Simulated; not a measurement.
# CH8FNO2Si2: molecular dynamics, part 2 of 2

The plan is to follow the molecule's vibrations and see whether its bonds hold. The start is relaxed first. Runs: 242 steps of 0.5 fs at constant energy (fourth-order Milne integrator), with velocities drawn for 300 K; 250 steps of 0.5 fs under a Langevin thermostat, set from 1000 K to 2000 K by a schedule. SMILES of the start: CO[Si@](N)(F)O[SiH3].

RKS PBE-D4/STO-3G.

### 8 Frames from the trajectory

Positions (Å) and forces (eV/Å):

```xyz
15
time_fs=17.5 T=142 dE=0.2657
Si    0.041   -0.249    0.159   -0.444    0.386    0.085
O     0.268   -0.077    1.885   -0.510    0.010    0.392
C    -0.988    0.025    2.711   -0.818   -0.047   -2.804
H    -1.489   -0.956    2.908    0.264   -0.343   -0.081
H    -0.665    0.400    3.680   -0.012    0.803    0.757
H    -1.842    0.653    2.198    1.546   -0.437    1.056
N     1.529    0.266   -0.663   -0.618    0.718    0.922
H     1.789   -0.405   -1.403    0.255   -0.740   -0.710
H     2.383    0.360   -0.054   -0.185   -0.035    0.154
F    -1.264    0.681   -0.287    0.467   -0.209    0.203
O    -0.258   -1.806   -0.472   -0.145    0.004    0.000
Si   -1.639   -2.668    0.075    0.386   -0.926    0.030
H    -1.422   -3.165    1.446   -0.153    0.211   -0.163
H    -2.930   -1.994    0.015   -0.010    0.240    0.014
H    -1.709   -3.864   -0.783   -0.023    0.366    0.145
15
time_fs=34.5 T=117 dE=0.3082
Si    0.021   -0.227    0.179   -0.195   -1.068    0.286
O     0.247   -0.048    1.900    1.310   -0.088   -1.047
C    -0.947   -0.008    2.692   -0.107   -1.430    1.032
H    -1.449   -1.005    2.851    0.430   -0.263    0.046
H    -0.620    0.325    3.718   -0.566    0.314   -0.468
H    -1.764    0.563    2.264   -0.756    1.486   -0.163
N     1.500    0.266   -0.666    1.090    0.682    1.618
H     1.666   -0.466   -1.386    0.083   -0.817   -0.898
H     2.309    0.048    0.025   -0.527    0.400   -0.550
F    -1.223    0.666   -0.326   -0.846    0.815   -0.092
O    -0.276   -1.782   -0.470    0.355   -0.261    0.191
Si   -1.623   -2.688    0.076   -0.448    1.184    0.077
H    -1.549   -3.043    1.491    0.134   -0.321   -0.005
H    -2.813   -1.823   -0.028   -0.001   -0.344   -0.023
H    -1.769   -3.827   -0.803    0.046   -0.291   -0.004
15
time_fs=52.0 T=143 dE=0.2642
Si   -0.018   -0.255    0.196    0.727    1.270   -1.128
O     0.332   -0.014    1.863   -1.537   -0.138    1.067
C    -0.959   -0.055    2.666    1.145   -0.247    0.743
H    -1.419   -1.090    2.755    0.436    0.438   -0.082
H    -0.688    0.286    3.728   -0.335   -0.321   -1.156
H    -1.762    0.610    2.274    0.025    0.258   -0.091
N     1.522    0.270   -0.624    0.519   -0.400    0.618
H     1.645   -0.472   -1.381    0.058    0.037   -0.171
H     2.384    0.029    0.010   -1.171    0.271   -0.377
F    -1.254    0.726   -0.359    0.524   -0.561    0.524
O    -0.257   -1.805   -0.440   -0.216   -0.119    0.039
Si   -1.633   -2.670    0.080   -0.048   -1.244   -0.136
H    -1.462   -3.217    1.420   -0.086    0.339    0.306
H    -2.928   -2.009   -0.043    0.027    0.237    0.083
H    -1.664   -3.883   -0.729   -0.069    0.180   -0.240
15
time_fs=69.0 T=113 dE=0.3144
Si   -0.005   -0.211    0.136   -0.418   -1.346    1.090
O     0.314    0.003    1.871    1.120    0.044   -1.616
C    -0.903   -0.091    2.616   -1.460    1.602   -0.598
H    -1.296   -1.116    2.644   -0.770   -0.553    0.132
H    -0.736    0.247    3.632    0.633   -0.032    1.354
H    -1.694    0.670    2.275    0.160   -1.084   -0.109
N     1.494    0.252   -0.561    1.555    0.319   -0.386
H     1.828   -0.315   -1.393   -0.385    0.116    0.319
H     2.251    0.126    0.167   -0.019    0.202   -0.217
F    -1.245    0.738   -0.333   -0.317    0.177   -0.081
O    -0.258   -1.830   -0.397   -0.114    0.400    0.040
Si   -1.653   -2.713    0.084    0.233    0.552    0.110
H    -1.537   -3.056    1.512   -0.017   -0.440   -0.299
H    -2.869   -1.912    0.013   -0.200    0.011   -0.162
H    -1.745   -3.838   -0.856   -0.004    0.031    0.423
15
time_fs=86.5 T=116 dE=0.3098
Si    0.006   -0.234    0.130    0.347    0.701   -0.685
O     0.309    0.009    1.771   -0.566    0.156    1.777
C    -0.927   -0.105    2.606    1.110    0.206   -0.215
H    -1.276   -1.178    2.647   -0.451    0.667    0.011
H    -0.664    0.217    3.630    0.472   -0.355    0.464
H    -1.709    0.652    2.354   -0.457   -0.572   -0.654
N     1.569    0.311   -0.540   -1.032   -0.384   -1.170
H     1.921   -0.337   -1.301   -0.125    0.154    0.162
H     2.348    0.359    0.144    0.252   -0.070    0.759
F    -1.257    0.749   -0.306    0.367   -0.414   -0.095
O    -0.282   -1.823   -0.353    0.013   -0.507   -0.172
Si   -1.671   -2.719    0.096   -0.396    0.195   -0.158
H    -1.646   -3.362    1.408    0.148    0.434    0.299
H    -2.900   -1.918   -0.060    0.202   -0.172    0.192
H    -1.775   -3.876   -0.764    0.114   -0.038   -0.513
15
time_fs=103.5 T=144 dE=0.2618
Si    0.028   -0.235    0.101   -0.607   -0.236    0.844
O     0.297    0.020    1.811    0.403   -0.111   -0.310
C    -0.919   -0.111    2.608    0.653   -0.067    1.443
H    -1.308   -1.174    2.662   -0.118    0.488   -0.083
H    -0.650    0.183    3.695   -0.309   -0.319   -1.300
H    -1.718    0.587    2.275   -0.485   -0.046   -0.047
N     1.571    0.368   -0.582   -0.390   -0.861   -1.198
H     2.030   -0.464   -1.100   -0.377    0.435    0.088
H     2.135    0.356    0.290    1.124    0.346    1.120
F    -1.239    0.720   -0.297   -0.234    0.071   -0.292
O    -0.291   -1.846   -0.335    0.258    0.507   -0.352
Si   -1.698   -2.716    0.092    0.454    0.232   -0.236
H    -1.495   -3.180    1.457   -0.148   -0.431    0.089
H    -2.982   -2.019    0.078    0.012    0.162   -0.112
H    -1.695   -3.763   -0.929   -0.236   -0.169    0.345
15
time_fs=121.0 T=194 dE=0.1775
Si    0.026   -0.233    0.142    0.402   -0.132    0.026
O     0.314    0.015    1.839    0.020   -0.022   -0.150
C    -0.923   -0.107    2.619    0.192    0.290   -0.574
H    -1.314   -1.120    2.683   -0.265   -1.387   -0.056
H    -0.674    0.155    3.658   -0.144    0.640    0.403
H    -1.776    0.482    2.201    0.066    0.492    0.364
N     1.557    0.354   -0.610   -0.125   -1.009   -0.695
H     2.089   -0.482   -1.051   -0.579    0.659    0.381
H     2.219    0.669    0.149    0.011    0.015    0.349
F    -1.247    0.694   -0.327    0.004    0.011    0.020
O    -0.272   -1.837   -0.373    0.047   -0.306   -0.047
Si   -1.696   -2.704    0.090    0.225    0.069    0.211
H    -1.603   -3.332    1.419    0.111    0.318   -0.099
H    -2.853   -1.820    0.075   -0.209    0.005    0.041
H    -1.942   -3.840   -0.804    0.244    0.355   -0.175
```

Reading of run 1. The temperature starts at 300 K and averages 147 K in the second half, where it ranges from 82 to 219 K; a mean near half the start is what vibrations about a minimum give, since they share energy equally between motion and strain. The total energy strays from its start by at most 0.01 meV/atom, under 0.1 % of the mean kinetic energy, so a step of 0.5 fs is short enough over this time. The bonds all hold.

### 9 Run 2

250 steps of 0.5 fs under a Langevin thermostat, set from 1000 K to 2000 K by a schedule, starting from the last frame of an earlier run, with new velocities.

File input.yaml:

```yaml
crystal:
  periodic: [false, false, false]
  atoms:
    - { symbol: Si, position_ang: [0.026147, -0.233395, 0.142216] }
    - { symbol: O, position_ang: [0.313884, 0.014453, 1.839251] }
    - { symbol: C, position_ang: [-0.92326, -0.106706, 2.619115] }
    - { symbol: H, position_ang: [-1.313654, -1.120438, 2.682771] }
    - { symbol: H, position_ang: [-0.674529, 0.155116, 3.6581] }
    - { symbol: H, position_ang: [-1.775766, 0.482491, 2.200943] }
    - { symbol: "N", position_ang: [1.556666, 0.353678, -0.609811] }
    - { symbol: H, position_ang: [2.089373, -0.48161, -1.050587] }
    - { symbol: H, position_ang: [2.218853, 0.668993, 0.149249] }
    - { symbol: F, position_ang: [-1.246662, 0.693971, -0.327033] }
    - { symbol: O, position_ang: [-0.272423, -1.836509, -0.373311] }
    - { symbol: Si, position_ang: [-1.69604, -2.704102, 0.089735] }
    - { symbol: H, position_ang: [-1.603471, -3.332239, 1.41927] }
    - { symbol: H, position_ang: [-2.853286, -1.820075, 0.074713] }
    - { symbol: H, position_ang: [-1.942505, -3.839967, -0.803607] }
basis:
  gaussian: { orbitals: STO-3G }
hamiltonian:
  xc: pbe
  dispersion: d4
md:
  timestep: 0.5
  n_steps: 250
  ensemble: nvt_langevin
  temperature: 1000.0
  initial_velocities: maxwell_boltzmann
  seed: 993180
  friction: 0.005
  temperature_schedule:
    - { n_steps: 62, end_temperature: 1000.0 }
    - { n_steps: 188, end_temperature: 2000.0 }
```

Run with:

```
$ dft run input.yaml --threads 1 --pin off --max-ram 2048MiB --backend cpu --events-out ev --progress --plain --runs-dir out
```

The program printed, cut to the lines that bear on the results:

```text
Warning: RAYON_NUM_THREADS=1 ignored (pool sized by the plan → 1); use --threads N
[...]
Functional definition: PBE
[...]
732 factors; integrals over basis functions are off by at most 9.8e-6 eV
[...]
mean field -24894.91534349 eV, -914.8712644936 hartree, gradient 3.5e-5 eV, S^2 0.000000; 0 other end points of the search recorded, 0 dependent functions left out
[...]
reference -24894.91537117 eV, -914.8712655109 hartree; 37, 37 occupied and 14, 14 virtual orbitals, 732 factors
md step     0: t =     0.00 fs  T =   933.3 K (target 1000.0 K)  F+E_penalty+E_count = -24895.28870228 eV  E_kin = 1.809640 eV  (25 SCF iters)
[...]
md step    18: t =     9.00 fs  T =   497.9 K (target 1000.0 K)  F+E_penalty+E_count = -24894.61033576 eV  E_kin = 0.965369 eV  (29 SCF iters, 3 dispersion substeps)
[...]
md step    36: t =    18.00 fs  T =   668.0 K (target 1000.0 K)  F+E_penalty+E_count = -24894.85906874 eV  E_kin = 1.295228 eV  (26 SCF iters, 3 dispersion substeps)
[...]
md step    54: t =    27.00 fs  T =   541.7 K (target 1000.0 K)  F+E_penalty+E_count = -24894.75560251 eV  E_kin = 1.050289 eV  (28 SCF iters, 3 dispersion substeps)
[...]
md step    72: t =    36.00 fs  T =   418.7 K (target 1050.5 K)  F+E_penalty+E_count = -24894.27570250 eV  E_kin = 0.811900 eV  (29 SCF iters, 3 dispersion substeps)
md step    73: t =    36.50 fs  T =   431.0 K (target 1055.9 K)  F+E_penalty+E_count = -24894.30936576 eV  E_kin = 0.835714 eV  (29 SCF iters, 3 dispersion substeps)
md step    74: t =    37.00 fs  T =   478.6 K (target 1061.2 K)  F+E_penalty+E_count = -24894.37761453 eV  E_kin = 0.927983 eV  (26 SCF iters, 3 dispersion substeps)
```

### 10 More of the same log: dynamics from the last frame of an earlier run

Output, continued, cut to the lines that bear on the results:

```text
md step    75: t =    37.50 fs  T =   510.2 K (target 1066.5 K)  F+E_penalty+E_count = -24894.44193545 eV  E_kin = 0.989154 eV  (28 SCF iters, 3 dispersion substeps)
[...]
md step   100: t =    50.00 fs  T =   668.7 K (target 1199.5 K)  F+E_penalty+E_count = -24894.68172155 eV  E_kin = 1.296466 eV  (29 SCF iters, 3 dispersion substeps)
[...]
md step   125: t =    62.50 fs  T =   731.1 K (target 1332.4 K)  F+E_penalty+E_count = -24894.68862036 eV  E_kin = 1.417437 eV  (29 SCF iters, 3 dispersion substeps)
[...]
md step   150: t =    75.00 fs  T =   561.3 K (target 1465.4 K)  F+E_penalty+E_count = -24894.29572969 eV  E_kin = 1.088386 eV  (28 SCF iters, 3 dispersion substeps)
[...]
md step   173: t =    86.50 fs  T =   583.0 K (target 1587.8 K)  F+E_penalty+E_count = -24894.07174826 eV  E_kin = 1.130350 eV  (30 SCF iters, 3 dispersion substeps)
md step   174: t =    87.00 fs  T =   612.8 K (target 1593.1 K)  F+E_penalty+E_count = -24894.07602660 eV  E_kin = 1.188146 eV  (30 SCF iters, 3 dispersion substeps)
```

### 11 The output, continued: dynamics from the last frame of an earlier run

The log, continued, cut to the lines that bear on the results:

```text
md step   175: t =    87.50 fs  T =   604.3 K (target 1598.4 K)  F+E_penalty+E_count = -24894.07403338 eV  E_kin = 1.171756 eV  (29 SCF iters, 3 dispersion substeps)
[...]
md step   194: t =    97.00 fs  T =   742.3 K (target 1699.5 K)  F+E_penalty+E_count = -24894.36472206 eV  E_kin = 1.439222 eV  (28 SCF iters, 3 dispersion substeps)
[...]
md step   213: t =   106.50 fs  T =   636.1 K (target 1800.5 K)  F+E_penalty+E_count = -24894.01993446 eV  E_kin = 1.233320 eV  (27 SCF iters, 3 dispersion substeps)
[...]
md step   232: t =   116.00 fs  T =   699.6 K (target 1901.6 K)  F+E_penalty+E_count = -24894.10267922 eV  E_kin = 1.356404 eV  (28 SCF iters, 3 dispersion substeps)
[...]
md step   249: t =   124.50 fs  T =   935.9 K (target 1992.0 K)  F+E_penalty+E_count = -24894.53711982 eV  E_kin = 1.814562 eV  (29 SCF iters, 3 dispersion substeps)
[...]
Atom 5 at    -1.645824     1.492728     2.057682 Å, force     1.625340    -1.655827     1.560347 eV/Å
Atom 6 at     1.837761    -0.314204     0.100776 Å, force     0.078527    -0.851840    -0.188434 eV/Å
Atom 7 at     2.117937    -1.353026     0.189351 Å, force    -0.695181    -0.145514    -0.902891 eV/Å
Atom 8 at     2.230233    -0.103303     1.065589 Å, force    -0.203030     1.053660     0.553074 eV/Å
Atom 9 at    -0.597080     1.303601    -0.179397 Å, force     0.654784    -0.843782     0.086363 eV/Å
Atom 10 at    -1.150560    -1.198469    -0.276165 Å, force    -0.380734    -1.503653     0.033963 eV/Å
Atom 11 at    -1.371068    -2.782355     0.511006 Å, force    -1.270717     2.152128     0.750136 eV/Å
Atom 12 at    -0.065666    -3.318849     0.723700 Å, force     0.684106    -0.592075     0.457155 eV/Å
Atom 13 at    -2.154795    -2.493708     1.836933 Å, force     1.056639    -0.699570    -1.589299 eV/Å
Atom 14 at    -2.124405    -3.707318    -0.354220 Å, force     0.113428     0.442763     0.151894 eV/Å
Dipole moment:    -0.184278    -0.418736     0.264349 e Å
```

It took 19 min on 1 thread of Arm Neoverse V1, shared host; peak memory 0.11 GiB.

### 12 What the atoms did

The trajectory, every 13 steps (energies from step 0):

```csv
time (fs),T (K),potential energy change (meV/atom)
0.0,933,0.0
6.5,536,41.3
13.0,506,47.7
19.5,712,20.3
26.0,493,43.3
32.5,591,36.6
39.0,532,54.4
45.5,649,37.1
52.0,571,46.7
58.5,595,49.9
65.0,741,35.2
71.5,710,62.2
78.0,715,56.3
84.5,554,78.9
91.0,838,49.2
97.5,677,67.1
104.0,599,78.7
110.5,1002,33.3
117.0,814,68.4
123.5,983,46.6
125.0,889,53.8
```

time (fs), T (K) and a bar:
```
      0.0        933 ##############################
      5.5        556 ###########
     11.0        441 #####
     16.5        559 ###########
     21.5        625 ##############
     27.0        542 ##########
     32.5        591 ############
     38.0        540 ##########
     43.5        575 ############
     49.0        693 ##################
     54.5        348 
     60.0        720 ###################
     65.0        741 ####################
     70.5        820 ########################
     76.0        600 #############
     81.5        691 ##################
     87.0        613 ##############
     92.5        767 #####################
     98.0        627 ##############
    103.5        591 ############
    108.5        807 ########################
    114.0        753 #####################
    119.5        680 #################
    125.0        889 ############################
```

### 13 Positions and forces

Positions (Å) and forces (eV/Å):

```xyz
15
time_fs=18.0 T=668 dE=0.4296
Si   -0.011   -0.198    0.144   -1.167   -0.419    0.048
O     0.213   -0.031    1.813    1.677   -0.041   -0.052
C    -0.947    0.010    2.617   -0.211    0.631    1.764
H    -1.348   -0.985    2.898   -0.282   -0.477    0.064
H    -0.692    0.540    3.578    0.098   -0.409   -0.088
H    -1.760    0.620    2.225   -1.097    0.397   -0.747
N     1.531    0.244   -0.557    0.211   -1.896   -2.214
H     1.851   -0.730   -1.016   -0.062    2.046    0.969
H     2.192    0.422    0.227    0.801   -0.106    0.621
F    -1.211    0.847   -0.268   -0.060   -0.184   -0.157
O    -0.278   -1.793   -0.407   -0.615   -0.171    0.478
Si   -1.603   -2.812    0.127    1.352   -0.681    0.348
H    -1.260   -3.740    1.371   -0.586    1.637   -1.574
H    -2.893   -2.098    0.208    0.262   -0.181    0.325
H    -1.645   -3.702   -1.033   -0.321   -0.145    0.213
15
time_fs=35.5 T=443 dE=0.9961
Si   -0.072   -0.195    0.130    1.236    0.085    1.738
O     0.225   -0.039    1.928   -1.885    0.481   -0.426
C    -1.102    0.127    2.684    0.313    0.343    0.093
H    -1.514   -0.915    2.984   -0.013    1.438   -0.626
H    -0.987    0.716    3.645    1.047   -0.825   -0.159
H    -1.871    0.849    2.230    0.334   -1.483   -0.627
N     1.581    0.069   -0.577   -0.518   -1.986   -1.812
H     2.087   -0.901   -0.918   -1.522    2.411    1.358
H     2.123    0.418    0.233    1.207    0.146    0.865
F    -1.165    0.965   -0.307    0.210   -0.469   -0.069
O    -0.423   -1.743   -0.320    0.964    1.044   -1.416
Si   -1.522   -2.864    0.115   -3.068    0.677   -0.176
H    -1.055   -3.437    1.271    1.141   -1.839    1.772
H    -2.774   -2.285    0.694    0.289   -0.101   -0.797
H    -1.852   -3.761   -1.004    0.266    0.078    0.282
15
time_fs=53.5 T=413 dE=1.0250
Si   -0.065   -0.149    0.271   -0.063    0.491   -2.030
O     0.099   -0.014    1.964    0.459   -0.447    0.125
C    -1.166    0.241    2.623    0.138    3.366    0.391
H    -1.759   -0.635    2.921   -0.521   -0.509   -0.073
H    -0.886    0.835    3.527    0.009   -0.768    0.694
H    -1.777    1.080    2.130   -0.162   -1.452   -0.309
N     1.562   -0.015   -0.589   -0.624   -3.025    0.405
H     1.868   -1.093   -0.350   -0.153    2.239   -0.812
H     2.219    0.489    0.054    0.660    0.637    0.872
F    -1.059    1.019   -0.390    0.358   -0.475    0.699
O    -0.512   -1.620   -0.426   -1.145   -1.782    0.818
Si   -1.568   -2.922    0.199    3.368   -0.550   -1.816
H    -0.810   -4.039    0.973   -1.038    1.728   -0.038
H    -2.849   -2.438    0.519   -1.211    0.403    1.212
H    -1.820   -3.689   -1.016   -0.074    0.144   -0.140
15
time_fs=71.5 T=710 dE=0.9323
Si   -0.040   -0.189    0.283   -0.852   -1.501    0.664
O     0.041    0.046    2.073    1.030    0.044   -1.362
C    -1.259    0.424    2.634    1.137    0.725    0.276
H    -1.823   -0.492    2.719   -1.760   -0.840    0.042
H    -1.122    0.805    3.686    0.218   -0.077   -0.460
H    -1.757    1.233    2.054   -0.550   -0.150   -0.049
N     1.535   -0.007   -0.416   -0.825   -3.574   -1.671
H     2.229   -0.797   -0.613   -1.072    0.575    0.361
H     2.037    0.724   -0.004    2.215    2.977    1.560
F    -0.875    1.033   -0.402   -0.538    0.427    0.167
O    -0.783   -1.608   -0.338    1.505    2.691   -0.818
Si   -1.571   -2.928    0.190   -0.527   -0.591    3.789
H    -0.710   -3.580    1.223    0.048   -0.469   -1.014
H    -2.650   -2.616    1.241    0.165   -0.107   -1.655
H    -1.920   -3.715   -0.987   -0.194   -0.131    0.170
15
time_fs=89.5 T=663 dE=1.0868
Si   -0.003   -0.261    0.332    0.171    3.034    0.398
O     0.061    0.086    2.074   -1.404   -0.536    0.200
C    -1.312    0.465    2.628   -0.230   -2.495   -1.129
H    -2.201   -0.366    2.578    2.191    1.623   -0.119
H    -1.151    0.658    3.706   -0.042    0.376    0.121
H    -1.672    1.356    2.075   -0.380    0.414    0.224
N     1.623   -0.015   -0.233   -0.978   -4.689   -1.371
H     2.343   -0.730   -0.537   -0.910    0.362    0.353
H     2.085    0.804    0.014    1.707    3.440    1.163
F    -0.734    1.081   -0.351    0.032   -0.417    0.504
O    -1.002   -1.402   -0.315   -0.483   -2.123   -0.263
Si   -1.509   -2.939    0.319   -2.864    1.120   -1.797
H    -0.499   -3.793    0.762    1.372   -0.780    1.216
H    -2.729   -2.692    1.168    1.179   -0.227    0.106
H    -2.138   -3.765   -0.774    0.640    0.899    0.392
15
time_fs=107.0 T=624 dE=1.2537
Si    0.030   -0.174    0.350   -1.044   -2.597    0.581
O     0.041    0.102    2.063    2.612   -1.128   -1.773
C    -1.169    0.489    2.603   -3.599    0.056   -0.162
H    -2.066   -0.166    2.436    0.307   -1.125    0.175
H    -0.979    0.480    3.665   -0.460    0.777    1.619
H    -1.680    1.409    2.219    0.969    1.067    0.356
N     1.698   -0.169   -0.014   -0.776   -3.381   -2.106
H     2.396   -0.920   -0.220   -0.961   -0.231   -0.128
H     2.209    0.550    0.386    2.013    3.408    1.872
F    -0.648    1.128   -0.241   -0.838    2.009   -1.079
O    -1.126   -1.371   -0.328    1.596    1.414    0.686
Si   -1.451   -2.874    0.418    3.723   -0.302   -1.527
H    -0.224   -3.616    0.915   -0.722    0.457   -0.781
H    -2.175   -2.873    1.554   -2.303    0.350    2.664
H    -2.100   -3.536   -0.661   -0.517   -0.775   -0.398
15
time_fs=125.0 T=889 dE=0.8068
Si    0.013   -0.153    0.381    0.063    1.052   -0.300
O     0.112   -0.032    2.081   -2.190    1.003    2.190
C    -1.187    0.570    2.703    1.798    2.560   -3.344
H    -2.016   -0.088    2.683   -1.597   -2.156    0.265
H    -0.990    0.884    3.739    0.263    0.185    0.277
H    -1.646    1.493    2.058    1.625   -1.656    1.560
N     1.838   -0.314    0.101    0.079   -0.852   -0.188
H     2.118   -1.353    0.189   -0.695   -0.145   -0.903
H     2.230   -0.103    1.066   -0.203    1.054    0.553
F    -0.597    1.304   -0.179    0.655   -0.844    0.086
O    -1.151   -1.198   -0.276   -0.381   -1.504    0.034
Si   -1.371   -2.782    0.511   -1.271    2.152    0.750
H    -0.066   -3.319    0.724    0.684   -0.592    0.457
H    -2.155   -2.494    1.837    1.057   -0.700   -1.589
H    -2.124   -3.707   -0.354    0.113    0.443    0.152
```

Reading of run 2. The set-point goes from 1000 to 2000 K in 125 fs, and the last tenth of the run averages 810 K. Such a rate, of order 10^16 K/s, is far beyond any furnace or quench, and the atoms lag the set-point. No bond forms or breaks.

### 14 Summary of results

What follows sums up all 2 parts.

| quantity | value |
| --- | --- |
| relaxation of the start | 30 moves, 1.807 eV lower |
| run 1: length | 242 steps of 0.5 fs |
| run 1: temperature, first and last step | 300 and 194 K |
| run 1: temperature, second half | mean 147 K, from 82 to 219 K |
| run 1: potential energy, second half | +17 meV/atom from this run's first step |
| run 1: largest change of the total energy | 0.01 meV/atom |
| run 1: bonds formed or broken | 0 |
| run 2: length | 250 steps of 0.5 fs |
| run 2: temperature, first and last step | 933 and 889 K |
| run 2: temperature, second half | mean 721 K, from 535 to 1035 K |
| run 2: potential energy, second half | +64 meV/atom from this run's first step |
| run 2: bonds formed or broken | 0 |

**Reading.** Mean temperatures of the second halves: 147 K, 721 K. No bond formed or broke in any run. Averages from a run of 125 fs with 15 atoms are rough. The nuclei move classically, without zero-point motion, which matters most for hydrogen. The basis is very small, so the numbers are rough.
